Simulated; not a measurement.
# Hg2S: a trial structure relaxed

Aim: relax Hg2S from this start, anti-CaC2 type (I4/mmm, No. 139), and see where it ends.

Program: an electronic-structure code. Level of theory: DFT PBE, scalar-relativistic, plane waves, PAW. These are calculated values, not measurements.

## (1) Starting point

The structure is tetragonal, space group I4/mmm (No. 139). The conventional cell has a = 4.505 Å, b = 4.505 Å, c = 7.389 Å, α = 90.00°, β = 90.00°, γ = 90.00°. Around Hg (site symmetry 4mm) lie 1 Hg at 1.37 Å. S (site symmetry 4/mmm) is surrounded by 10 Hg at 3.01 to 3.26 Å.

Structure file:

```
Hg S
1.0
    -2.25247    2.25247    3.69428
     2.25247   -2.25247    3.69428
     2.25247    2.25247   -3.69428
Hg S
2 1
Direct
  0.59300 0.59300 0.00000
  0.40700 0.40700 0.00000
  0.00000 0.00000 0.00000
```

## (2) A first look at the start

The input, input.yaml:

```yaml
crystal:
  lattice:
    - [-2.2524681995, 2.2524681995, 3.6942794634]
    - [2.2524681995, -2.2524681995, 3.6942794634]
    - [2.2524681995, 2.2524681995, -3.6942794634]
  atoms:
    - { symbol: Hg, position: [0.593, 0.593, 0.0] }
    - { symbol: Hg, position: [0.407, 0.407, 0.0] }
    - { symbol: S, position: [0.0, 0.0, 0.0] }
basis:
  ecutwfc: 420
kpoints:
  mp_grid: { grid: [6, 6, 6] }
hamiltonian:
  xc: pbe
scf:
  occupations: { method: gaussian, width: 0.1 }
  lower_state_search: "off"
output:
  forces: true
  stress: true
  eigenvalues: true
```

Started as:

```console
> dft run input.yaml --threads 1 --pin off --max-ram 2560MiB --backend cpu --events-out ev --progress --plain --runs-dir out
```

The program printed, shortened:

```text
[...]
SCF converged after 9 iterations
Free energy (F): -28445.707733 eV
[...]
E sigma→0 (E₀):  -28445.707296 eV
Entropy (-TS):   -0.000874 eV (-0.291 meV/atom)
Fermi energy:    10.825103 eV
[...]
--- Forces (eV/Å), atoms counted from 1 ---
  atom   1  Hg     0.00000000     0.00000000   380.09469835
  atom   2  Hg     0.00000000     0.00000000  -380.09469835
  atom   3  S     -0.00000000     0.00000000    -0.00000000
[...]
--- Stress (GPa, compression-positive) ---
       -2.318283      -0.000000       0.000000
       -0.000000      -2.318283      -0.000000
       -0.000000      -0.000000    1106.198607
  P = ⅓ Tr σ = 367.1873 GPa (3671.873 kbar)
--- Band table (eV; the first three rows and the last of 30) ---
[...]
```

It took 4.3 s on 1 thread of Arm Neoverse V2, shared host; peak memory 0.35 GiB.

Read-out: pressure 367.2 GPa, largest force 380.09 eV/Å, gap on this mesh 0.19 eV. With stress or forces this large, a rough relaxation on a coarse mesh goes ahead of the careful one.

## (3) Coarse relaxation

input.yaml, as its differences from that of step 2:

```diff
@@ -22 +22,6 @@
   eigenvalues: true
+relax:
+  adjacent_minimum: "off"
+  f_tol: 0.04
+  max_steps: 70
+  cell: { stress_tol: 0.4 }
```

Started as:

```console
> dft run input.yaml --threads 1 --pin off --max-ram 2560MiB --backend cpu --events-out ev --progress --plain --runs-dir out
```

The program printed:

```text
Warning: RAYON_NUM_THREADS=1 ignored (pool sized by the plan → 1); use --threads N
Engine: dft, aarch64-unknown-linux-gnu
Pseudopotentials: kind: paw
Pseudopotential: Hg, paw, valence charge 20, recommended cutoff 420 eV (normal), Hg.paw
Pseudopotential: S, paw, valence charge 6, recommended cutoff 420 eV (normal), S.paw
Functional definition: PBE
  parameter kappa = 0.804
  parameter beta = 0.06672455060314922
  exchange = pbe_x(kappa = kappa, mu = beta*pi^2/3)
  correlation = pbe_c(beta = beta)
Crystal: 3 atoms, lattice volume = 74.973 Å³
Basis set: ecut = 420 eV, 1477 PW (Γ), exchange–correlation on 72×72×72 points (8 copies of the dense FFT grid, shifted against one another)
Bands: 28, of which v1, the nominal top of the filled ones, is band 23 counted from 1 (22 counted from 0)
Symmetry: 16 space group operations
Space group: I4/mmm (ITA 139), of the structure as read, at distance tolerance 4.2e-5 Å
k-points: 30 of 216
Non-local potential: Hg, projectors of the file, l = 0: 3, l = 1: 2, l = 2: 2, l = 3: 1
Non-local potential: S, projectors of the file, l = 0: 2, l = 1: 2, l = 2: 2
PAW form: soft (Blöchl's): semilocal exchange-correlation on the pseudo side does not see the compensation charge
PAW one-centre angular grid: Hg, 590 points (default); XC on 64 Gauss nodes
PAW one-centre angular grid: S, 110 points (default); XC on 64 Gauss nodes
Initial density: superposition of atomic densities (neutral atoms: chi_scale 0, normalization atom), corrected by the library's trained network
Initial wavefunctions: pseudopotential atomic-orbital guess
Functional: x = pbe(κ = 0.804, μ = 0.2195149727645171), c = pbe(β = 0.06672455060314922)
SCF iter   1: F=—  HF=-28450.718115 eV  |F-HF|=—  |Δ(HF+E_count)|=         —  Δρ=1.49e-1  dr2=1.48e1  ethr=1.77e-3  ⟨swp⟩=5.8  Hψ=3823  notcnv=0
preconditioner: auto → none  [insulator: Δε(μ)=0.540 eV  Ē_g=12.275 eV  σ=0.100 eV  W_gap=1.00  n_scr=14 (ndim 8)  ℏωp=23.5 eV  f_vac=0.160  D(μ)=0.00/eV (n_scr^D=0)  ε∞_Penn≈4.7]
SCF iter   2: F=—  HF=-28447.551810 eV  |F-HF|=—  |Δ(HF+E_count)|=    3.17e0  Δρ=8.28e-2  dr2=6.91e0  ethr=1.77e-3  ⟨swp⟩=4.2  Hψ=2599  notcnv=0  defer=28
SCF iter   3: F=—  HF=-28445.914533 eV  |F-HF|=—  |Δ(HF+E_count)|=    1.64e0  Δρ=3.80e-2  dr2=6.95e-1  ethr=1.77e-3  ⟨swp⟩=3.3  Hψ=1961  notcnv=0  defer=27
SCF iter   4: F=—  HF=-28445.721750 eV  |F-HF|=—  |Δ(HF+E_count)|=   1.93e-1  Δρ=1.33e-2  dr2=6.92e-2  ethr=1.51e-3  ⟨swp⟩=3.0  Hψ=1507  notcnv=0  defer=29
SCF iter   5: F=—  HF=-28445.706446 eV  |F-HF|=—  |Δ(HF+E_count)|=   1.53e-2  Δρ=3.04e-3  dr2=1.99e-3  ethr=1.50e-4  ⟨swp⟩=2.2  Hψ=1527  notcnv=0  defer=29
SCF iter   6: F=—  HF=-28445.707674 eV  |F-HF|=—  |Δ(HF+E_count)|=   1.23e-3  Δρ=4.97e-4  dr2=1.26e-4  ethr=4.33e-6  ⟨swp⟩=2.0  Hψ=1262  notcnv=0  defer=29
SCF iter   7: F=—  HF=-28445.707707 eV  |F-HF|=—  |Δ(HF+E_count)|=   3.33e-5  Δρ=1.04e-4  dr2=7.74e-6  ethr=2.74e-7  ⟨swp⟩=2.9  Hψ=1301  notcnv=0  defer=29
SCF iter   8: F=—  HF=-28445.707733 eV  |F-HF|=—  |Δ(HF+E_count)|=   2.56e-5  Δρ=1.82e-5  dr2=3.78e-7  ethr=1.68e-8  ⟨swp⟩=2.0  Hψ=1218  notcnv=0  defer=29
SCF iter   9: F=-28445.707733 eV  HF=-28445.707733 eV  |F-HF|=6.56e-9  |Δ(HF+E_count)|=   7.14e-8  Δρ=3.90e-6  dr2=1.75e-8  ethr=2.17e-10  ⟨swp⟩=11.7  Hψ=3890  notcnv=0
SCF 1 converged in 9 iterations: F = -28445.707733 eV  dr2 = 1.75e-8
relax step   1: F+E_penalty+E_count = -28445.70773295 eV  Δ(F+E_penalty+E_count) = +0.000e0 eV  max|allowed force component| = 3.801e2 eV/Å  Δτ_max = 0.0000 Å  P = +367.187 GPa  Ω = 74.973 Å³  (9 SCF iters, dr2 threshold 1.00e-7 eV, accepted)
Crystal: 3 atoms, lattice volume = 76.086 Å³
Basis set: ecut = 420 eV, 1501 PW (Γ), exchange–correlation on 72×72×72 points (8 copies of the dense FFT grid, shifted against one another)
Initial density: handed on by an earlier stage of this run
Initial wavefunctions: those handed on with the density
iter 1 solved again at ethr=2.35e-3 eV; its pass at ethr=3.10e-3 eV (dr2=1.08e0 eV) is discarded
SCF iter   1: F=—  HF=-28515.350297 eV  |F-HF|=—  |Δ(HF+E_count)|=         —  Δρ=5.74e-2  dr2=1.08e0  ethr=2.35e-3  ⟨swp⟩=1.0  Hψ=4921  notcnv=0
preconditioner: auto → Kerker (q_TF=auto, 2.509 Å⁻¹)  [metal: Δε(μ)=0.091 eV  Ē_g=11.668 eV  σ=0.100 eV  W_gap=0.46  n_scr=14 (ndim 8)  ℏωp=23.3 eV  f_vac=0.049  D(μ)=0.94/eV (n_scr^D=0)]
SCF iter   2: F=—  HF=-28515.262829 eV  |F-HF|=—  |Δ(HF+E_count)|=   8.75e-2  Δρ=3.08e-2  dr2=4.01e-1  ethr=2.35e-3  ⟨swp⟩=2.0  Hψ=939  notcnv=0
SCF iter   3: F=—  HF=-28515.213032 eV  |F-HF|=—  |Δ(HF+E_count)|=   4.98e-2  Δρ=3.60e-3  dr2=1.53e-2  ethr=8.71e-4  ⟨swp⟩=3.5  Hψ=1898  notcnv=0  defer=26
SCF iter   4: F=—  HF=-28515.211515 eV  |F-HF|=—  |Δ(HF+E_count)|=   1.52e-3  Δρ=1.38e-3  dr2=3.11e-3  ethr=3.33e-5  ⟨swp⟩=1.3  Hψ=837  notcnv=0  defer=26
SCF iter   5: F=—  HF=-28515.211747 eV  |F-HF|=—  |Δ(HF+E_count)|=   2.31e-4  Δρ=4.74e-4  dr2=2.46e-4  ethr=6.76e-6  ⟨swp⟩=2.3  Hψ=1158  notcnv=0  defer=26
SCF iter   6: F=—  HF=-28515.211978 eV  |F-HF|=—  |Δ(HF+E_count)|=   2.31e-4  Δρ=1.71e-4  dr2=3.66e-5  ethr=5.36e-7  ⟨swp⟩=2.1  Hψ=1191  notcnv=0  defer=26
SCF iter   7: F=—  HF=-28515.212017 eV  |F-HF|=—  |Δ(HF+E_count)|=   3.89e-5  Δρ=6.29e-5  dr2=3.55e-6  ethr=7.96e-8  ⟨swp⟩=2.0  Hψ=1121  notcnv=0  defer=26
SCF iter   8: F=—  HF=-28515.212023 eV  |F-HF|=—  |Δ(HF+E_count)|=   6.26e-6  Δρ=1.87e-5  dr2=3.34e-7  ethr=7.72e-9  ⟨swp⟩=2.0  Hψ=1201  notcnv=0  defer=26
SCF iter   9: F=-28515.212023 eV  HF=-28515.212023 eV  |F-HF|=1.36e-9  |Δ(HF+E_count)|=   4.18e-7  Δρ=6.69e-6  dr2=2.78e-8  ethr=6.52e-10  ⟨swp⟩=9.4  Hψ=3560  notcnv=0
SCF 2 converged in 9 iterations: F = -28515.212023 eV  dr2 = 2.78e-8
relax step   2: F+E_penalty+E_count = -28515.21202340 eV  Δ(F+E_penalty+E_count) = -6.950e1 eV  max|allowed force component| = 5.908e1 eV/Å  Δτ_max = 0.1950 Å  P = +71.448 GPa  Ω = 76.086 Å³  energy of the carried Pulay correction = -5.568e-3 eV  (9 SCF iters, dr2 threshold 3.00e-7 eV, accepted)
Crystal: 3 atoms, lattice volume = 79.627 Å³
Basis set: ecut = 420 eV, 1557 PW (Γ), exchange–correlation on 72×72×72 points (8 copies of the dense FFT grid, shifted against one another)
iter 1 solved again at ethr=8.47e-5 eV; its pass at ethr=3.10e-3 eV (dr2=3.89e-2 eV) is discarded
SCF iter   1: F=—  HF=-28519.632535 eV  |F-HF|=—  |Δ(HF+E_count)|=         —  Δρ=6.52e-3  dr2=3.84e-2  ethr=8.47e-5  ⟨swp⟩=1.0  Hψ=4195  notcnv=0
preconditioner: auto → LDOS  [metal: Δε(μ)=0.121 eV  Ē_g=10.917 eV  σ=0.100 eV  W_gap=0.48  n_scr=14 (ndim 8)  ℏωp=22.8 eV  f_vac=0.063  D(μ)=1.21/eV (n_scr^D=10)  β→1.0]
SCF iter   2: F=—  HF=-28519.631402 eV  |F-HF|=—  |Δ(HF+E_count)|=   1.13e-3  Δρ=3.26e-3  dr2=1.19e-2  ethr=8.35e-5  ⟨swp⟩=2.0  Hψ=1504  notcnv=0
SCF iter   3: F=—  HF=-28519.628690 eV  |F-HF|=—  |Δ(HF+E_count)|=   2.71e-3  Δρ=1.43e-3  dr2=2.62e-3  ethr=2.60e-5  ⟨swp⟩=2.2  Hψ=1358  notcnv=0
SCF iter   4: F=—  HF=-28519.627930 eV  |F-HF|=—  |Δ(HF+E_count)|=   7.59e-4  Δρ=2.34e-4  dr2=6.63e-5  ethr=5.71e-6  ⟨swp⟩=2.0  Hψ=1232  notcnv=0
SCF iter   5: F=—  HF=-28519.627891 eV  |F-HF|=—  |Δ(HF+E_count)|=   3.91e-5  Δρ=5.08e-5  dr2=1.60e-6  ethr=1.44e-7  ⟨swp⟩=2.1  Hψ=1267  notcnv=0
SCF iter   6: F=-28519.627891 eV  HF=-28519.627891 eV  |F-HF|=1.16e-8  |Δ(HF+E_count)|=   4.35e-7  Δρ=7.87e-6  dr2=2.80e-8  ethr=6.52e-10  ⟨swp⟩=6.9  Hψ=3618  notcnv=0
SCF 3 converged in 6 iterations: F = -28519.627891 eV  dr2 = 2.80e-8
relax step   3: F+E_penalty+E_count = -28519.62789054 eV  Δ(F+E_penalty+E_count) = -4.416e0 eV  max|allowed force component| = 3.993e1 eV/Å  Δτ_max = 0.0163 Å  P = +46.535 GPa  Ω = 79.627 Å³  energy of the carried Pulay correction = -2.276e-2 eV  (6 SCF iters, dr2 threshold 3.00e-7 eV, accepted)
[... from here on, the SCF cycles and remarks between the steps are left out ...]
relax step   4: F+E_penalty+E_count = -28524.86396088 eV  Δ(F+E_penalty+E_count) = -5.236e0 eV  max|allowed force component| = 1.651e1 eV/Å  Δτ_max = 0.0586 Å  P = +16.850 GPa  Ω = 84.629 Å³  energy of the carried Pulay correction = -4.574e-2 eV  (7 SCF iters, dr2 threshold 3.00e-7 eV, accepted)
relax step   5: F+E_penalty+E_count = -28526.57046378 eV  Δ(F+E_penalty+E_count) = -1.707e0 eV  max|allowed force component| = 8.522e0 eV/Å  Δτ_max = 0.0539 Å  P = +6.616 GPa  Ω = 86.371 Å³  energy of the carried Pulay correction = -5.341e-2 eV  (7 SCF iters, dr2 threshold 3.00e-7 eV, accepted)
relax step   6: F+E_penalty+E_count = -28527.88210827 eV  Δ(F+E_penalty+E_count) = -1.312e0 eV  max|allowed force component| = 1.659e0 eV/Å  Δτ_max = 0.1245 Å  P = -2.530 GPa  Ω = 86.007 Å³  energy of the carried Pulay correction = -5.182e-2 eV  (7 SCF iters, dr2 threshold 3.00e-7 eV, accepted)
relax step   7: F+E_penalty+E_count = -28527.99995279 eV  Δ(F+E_penalty+E_count) = -1.178e-1 eV  max|allowed force component| = 1.131e0 eV/Å  Δτ_max = 0.0306 Å  P = -3.007 GPa  Ω = 84.729 Å³  energy of the carried Pulay correction = -4.618e-2 eV  (5 SCF iters, dr2 threshold 3.00e-7 eV, accepted)
relax step   8: F+E_penalty+E_count = -28528.27381700 eV  Δ(F+E_penalty+E_count) = -2.739e-1 eV  max|allowed force component| = 4.090e-1 eV/Å  Δτ_max = 0.0791 Å  P = -0.949 GPa  Ω = 79.159 Å³  energy of the carried Pulay correction = -2.053e-2 eV  (6 SCF iters, dr2 threshold 3.00e-7 eV, accepted)
relax step   9: F+E_penalty+E_count = -28528.32217889 eV  Δ(F+E_penalty+E_count) = -4.836e-2 eV  max|allowed force component| = 1.967e-1 eV/Å  Δτ_max = 0.0495 Å  P = +2.269 GPa  Ω = 77.053 Å³  energy of the carried Pulay correction = -1.034e-2 eV  (6 SCF iters, dr2 threshold 3.00e-7 eV, accepted)
relax step  10: F+E_penalty+E_count = -28528.34142709 eV  Δ(F+E_penalty+E_count) = -1.925e-2 eV  max|allowed force component| = 2.326e-1 eV/Å  Δτ_max = 0.0044 Å  P = +1.517 GPa  Ω = 80.806 Å³  energy of the carried Pulay correction = -2.831e-2 eV  (5 SCF iters, dr2 threshold 3.00e-7 eV, accepted)
relax step  11: F+E_penalty+E_count = -28528.35210524 eV  Δ(F+E_penalty+E_count) = -1.068e-2 eV  max|allowed force component| = 3.770e-3 eV/Å  Δτ_max = 0.0102 Å  P = -0.139 GPa  Ω = 88.481 Å³  energy of the carried Pulay correction = -6.249e-2 eV  (6 SCF iters, dr2 threshold 3.00e-7 eV, accepted)
relax step  12: F+E_penalty+E_count = -28528.36467443 eV  Δ(F+E_penalty+E_count) = -1.257e-2 eV  max|allowed force component| = 1.468e-1 eV/Å  Δτ_max = 0.0109 Å  P = +0.112 GPa  Ω = 94.304 Å³  energy of the carried Pulay correction = -8.638e-2 eV  (6 SCF iters, dr2 threshold 3.00e-7 eV, accepted)
relax step  13: F+E_penalty+E_count = -28528.30768090 eV  Δ(F+E_penalty+E_count) = +5.699e-2 eV  max|allowed force component| = 5.093e-1 eV/Å  Δτ_max = 0.0157 Å  P = +0.947 GPa  Ω = 99.969 Å³  energy of the carried Pulay correction = -1.081e-1 eV  (6 SCF iters, dr2 threshold 3.00e-7 eV, rejected (line search))
relax step  14: F+E_penalty+E_count = -28528.36178012 eV  Δ(F+E_penalty+E_count) = +2.894e-3 eV  max|allowed force component| = 5.309e-2 eV/Å  Δτ_max = 0.0026 Å  P = -0.112 GPa  Ω = 96.713 Å³  energy of the carried Pulay correction = -9.580e-2 eV  (8 SCF iters, accepted)
relax step  15: F+E_penalty+E_count = -28528.36040799 eV  Δ(F+E_penalty+E_count) = +1.372e-3 eV  max|allowed force component| = 9.515e-3 eV/Å  Δτ_max = 0.0018 Å  P = +0.023 GPa  Ω = 97.255 Å³  energy of the carried Pulay correction = -9.788e-2 eV  (5 SCF iters, dr2 threshold 3.00e-7 eV, accepted)
relax step  16: F+E_penalty+E_count = -28528.38291076 eV  Δ(F+E_penalty+E_count) = -2.250e-2 eV  max|allowed force component| = 1.065e-2 eV/Å  Δτ_max = 0.0000 Å  P = -0.062 GPa  Ω = 97.255 Å³  stress off target by 4.04e-1 GPa  SCF on the basis re-selected at this cell (its energy is not comparable with the rows above)  (7 SCF iters)
relax step  17: F+E_penalty+E_count = -28528.38384853 eV  Δ(F+E_penalty+E_count) = -9.378e-4 eV  max|allowed force component| = 1.040e-2 eV/Å  Δτ_max = 0.0008 Å  P = +0.096 GPa  Ω = 97.958 Å³  energy of the carried Pulay correction = -1.029e-4 eV  (5 SCF iters, dr2 threshold 3.00e-7 eV, accepted)
iter 1 solved again at ethr=4.25e-7 eV; its pass at ethr=3.10e-3 eV (dr2=1.95e-4 eV) is discarded
SCF iter   1: F=—  HF=-28528.382674 eV  |F-HF|=—  |Δ(HF+E_count)|=         —  Δρ=1.60e-4  dr2=6.98e-7  ethr=4.25e-7  ⟨swp⟩=3.0  Hψ=5648  notcnv=0
preconditioner: auto → none  [insulator: Δε(μ)=0.115 eV  Ē_g=10.099 eV  σ=0.100 eV  W_gap=0.58  n_scr=14 (ndim 8)  ℏωp=20.5 eV  f_vac=0.155  D(μ)=0.38/eV (n_scr^D=0)  ε∞_Penn≈5.1]
SCF iter   2: F=—  HF=-28528.383625 eV  |F-HF|=—  |Δ(HF+E_count)|=   9.51e-4  Δρ=8.03e-5  dr2=2.75e-7  ethr=1.52e-9  ⟨swp⟩=2.1  Hψ=1296  notcnv=0
SCF iter   3: F=—  HF=-28528.383889 eV  |F-HF|=—  |Δ(HF+E_count)|=   2.63e-4  Δρ=3.47e-5  dr2=1.05e-7  ethr=5.97e-10  ⟨swp⟩=2.0  Hψ=1292  notcnv=0
SCF iter   4: F=—  HF=-28528.383946 eV  |F-HF|=—  |Δ(HF+E_count)|=   5.79e-5  Δρ=4.62e-6  dr2=4.17e-9  ethr=2.28e-10  ⟨swp⟩=2.0  Hψ=1272  notcnv=0
SCF iter   5: F=-28528.383947 eV  HF=-28528.383947 eV  |F-HF|=4.60e-8  |Δ(HF+E_count)|=   7.90e-7  Δρ=1.07e-6  dr2=3.69e-10  ethr=4.17e-12  ⟨swp⟩=5.6  Hψ=3217  notcnv=0
SCF 18 converged in 5 iterations: F = -28528.383947 eV  dr2 = 3.69e-10
relax step  18: F+E_penalty+E_count = -28528.38394733 eV  Δ(F+E_penalty+E_count) = -9.880e-5 eV  max|allowed force component| = 1.045e-2 eV/Å  Δτ_max = 0.0000 Å  P = +0.095 GPa  Ω = 97.958 Å³  stress off target by 1.17e-1 GPa  SCF on the basis re-selected at this cell (its energy is not comparable with the rows above)  (5 SCF iters)
basis re-selected at this cell: Δ(F+E_penalty+E_count) = -9.880e-5 eV, ΔP = -0.001 GPa vs the last step (what re-selecting the basis moved, of the pressure what is left beyond the Pulay correction that the steps carried, after the strain that the cell walked since its last selection, with what the two solves' SCF thresholds leave and, on support functions, any second-order correction that the steps lacked; it is no measure of the basis error at this ecutwfc). This SCF's stress stands 1.17e-1 GPa from its target on what of the cell is left free (relax.cell.stress_tol is 4.00e-1 GPa) and its largest allowed force component is 1.05e-2 eV/Å (relax.f_tol is 4.00e-2 eV/Å): within both
SCF converged after 5 iterations
Free energy (F): -28528.383947 eV
Harris-Foulkes:  -28528.383947 eV  (|F-HF|=4.60e-8)
Internal energy: -28528.382038 eV  (E = F + TS)
E sigma→0 (E₀):  -28528.382993 eV
Entropy (-TS):   -0.001909 eV (-0.636 meV/atom)
Fermi energy:    6.231071 eV
--- Per-component energies (eV) ---
  E_band       = -1091.732151
  E_kinetic    = 1312.604078
  E_local      = -7300.898246  (includes V_loc(G=0)·N_el)
  E_nonlocal   = 173.366636
  E_hartree    = 3110.842486
  E_xc         = -536.232904
  E_vxc        = -609.468919  (∫ρ·V_xc dr)
  E_paw        = -20489.607778  (= ΣΔE_a)
  E_vpaw       = -889.023580  (= ΣTr[D̂ρ^β])
  E_aug_tail   = 0.001858  (compensation charges beyond the density's cutoff)
  E_ewald      = -4798.458167
  E_smearing   = -0.001909  (= −TS)
  E_closure    = -0.000000  (closes the sum)
  Σ components = -28528.383947   (vs F -28528.383947, Δ=0.00e0)
--- Forces (eV/Å), atoms counted from 1 ---
  atom   1  Hg     0.00000000    -0.00000000     0.01045294
  atom   2  Hg    -0.00000000     0.00000000    -0.01045294
  atom   3  S      0.00000000    -0.00000000     0.00000000
  max |Σ_I F_I| component: 3.47e-18 eV/Å
--- Stress (GPa, compression-positive) ---
        0.116704       0.000000      -0.000000
        0.000000       0.116704      -0.000000
       -0.000000       0.000000       0.052126
  P = ⅓ Tr σ = 0.0952 GPa (0.952 kbar)
--- Band table (eV; the first three rows and the last of 30) ---
  k-point 0: bands = ["-108.1521", "-108.1454", "-56.7920", "-56.6523", "-56.5452", "-56.5452", "-56.5340", "-56.5340", "-5.8019", "-0.8779", "-0.7043", "-0.7043", "-0.4487", "-0.1307", "0.1374", "0.2121", "0.4209", "0.4209", "0.4969", "2.1220", "3.6059", "5.8035", "5.8035", "10.4908", "10.4908", "11.0923", "11.4569", "12.3684"]
  k-point 1: bands = ["-108.1521", "-108.1454", "-56.7920", "-56.6523", "-56.5455", "-56.5451", "-56.5340", "-56.5337", "-5.7719", "-0.8547", "-0.7155", "-0.6878", "-0.4287", "-0.0740", "0.1730", "0.1910", "0.3352", "0.4206", "0.5252", "2.1546", "3.3051", "5.7750", "5.7884", "9.9831", "10.4622", "10.6274", "11.8726", "12.0480"]
  k-point 2: bands = ["-108.1521", "-108.1454", "-56.7920", "-56.6523", "-56.5461", "-56.5451", "-56.5341", "-56.5330", "-5.7155", "-0.8268", "-0.7365", "-0.6206", "-0.3881", "0.0413", "0.1481", "0.2320", "0.2516", "0.4144", "0.4969", "2.4219", "2.8479", "5.0674", "5.7091", "9.2423", "9.7145", "10.8321", "11.9820", "12.2901"]
  k-point 29: bands = ["-108.1521", "-108.1454", "-56.7919", "-56.6524", "-56.5464", "-56.5464", "-56.5328", "-56.5328", "-5.6435", "-0.7963", "-0.5873", "-0.5873", "-0.2864", "-0.0679", "0.0624", "0.3254", "0.3893", "0.4596", "0.4596", "1.3784", "3.3411", "4.8067", "4.8067", "10.4679", "10.9570", "10.9570", "12.1105", "12.7711"]
--- Relaxed structure (16 steps of the walk, 15 accepted, 2 SCFs on fresh bases) ---
  F+E_penalty+E_count = -28528.38394733 eV   max|allowed force component| = 1.045e-2 eV/Å   (the final SCF, on the basis selected at the relaxed cell)
  cell:  # Å, volume = 97.9585 Å³
    - [-2.5744968669159882, 2.5744968669159882, 3.694854492712231]
    - [2.5744968669159882, -2.5744968669159882, 3.694854492712231]
    - [2.5744968669159882, 2.5744968669159882, -3.694854492712231]
  atoms:
    - { symbol: Hg, position: [0.6754062364213159, 0.6754062364213159, 2.4782897244790803e-35] }
    - { symbol: Hg, position: [0.3245937635786839, 0.3245937635786839, 2.488225583307804e-34] }
    - { symbol: S, position: [-8.462045968560201e-19, -8.462045968560201e-19, -3.370966816857463e-34] }
```

Wall time 70 s (1 thread of Arm Neoverse V2, shared host); peak memory 0.39 GiB.

Step by step:

```csv
step,energy from step 1 (eV/cell),largest force component (eV/Å),pressure (GPa),volume (Å³)
1,0.0000,380.0947,367.19,74.97
2,-69.5043,59.0782,71.45,76.09
3,-73.9202,39.9311,46.53,79.63
4,-79.1562,16.5064,16.85,84.63
5,-80.8627,8.5216,6.62,86.37
6,-82.1744,1.6587,-2.53,86.01
7,-82.2922,1.1311,-3.01,84.73
8,-82.5661,0.4090,-0.95,79.16
9,-82.6144,0.1967,2.27,77.05
10,-82.6337,0.2326,1.52,80.81
11,-82.6444,0.0038,-0.14,88.48
12,-82.6569,0.1468,0.11,94.30
13,-82.5999,0.5093,0.95,99.97
14,-82.6540,0.0531,-0.11,96.71
15,-82.6527,0.0095,0.02,97.26
16,-82.6752,0.0106,-0.06,97.26
17,-82.6761,0.0104,0.10,97.96
18,-82.6762,0.0105,0.10,97.96
```

Step 1 is the start. Steps 16, 18 each repeat the geometry before them on a plane-wave basis chosen anew, so the energy can jump there without any move. Step 13 was tried and not accepted. The walk judges its steps with a correction for the finite basis (Pulay term) that this column leaves out, so accepted steps can climb here and lower ones be refused.

Lengths and angles in the start's conventional setting:

|  | before | after | change |
| --- | --- | --- | --- |
| a (Å) | 4.505 | 5.149 | +14.3 % |
| b (Å) | 4.505 | 5.149 | +14.3 % |
| c (Å) | 7.389 | 7.390 | 0.0 % |
| volume (Å³/atom) | 24.99 | 32.65 | +30.7 % |
| shortest distance (Å) | 1.374 | 2.399 | +74.5 % |
| space group (0.01 Å) | I4/mmm | I4/mmm | same |

The end holds layers, chains or molecules that no bond joins, and this functional has no dispersion term, so the space between them comes out too large.

Forces and stress were held to the start's 16 operations: a distortion of lower symmetry was not tested.

(Part 1 of 2 ends here.)
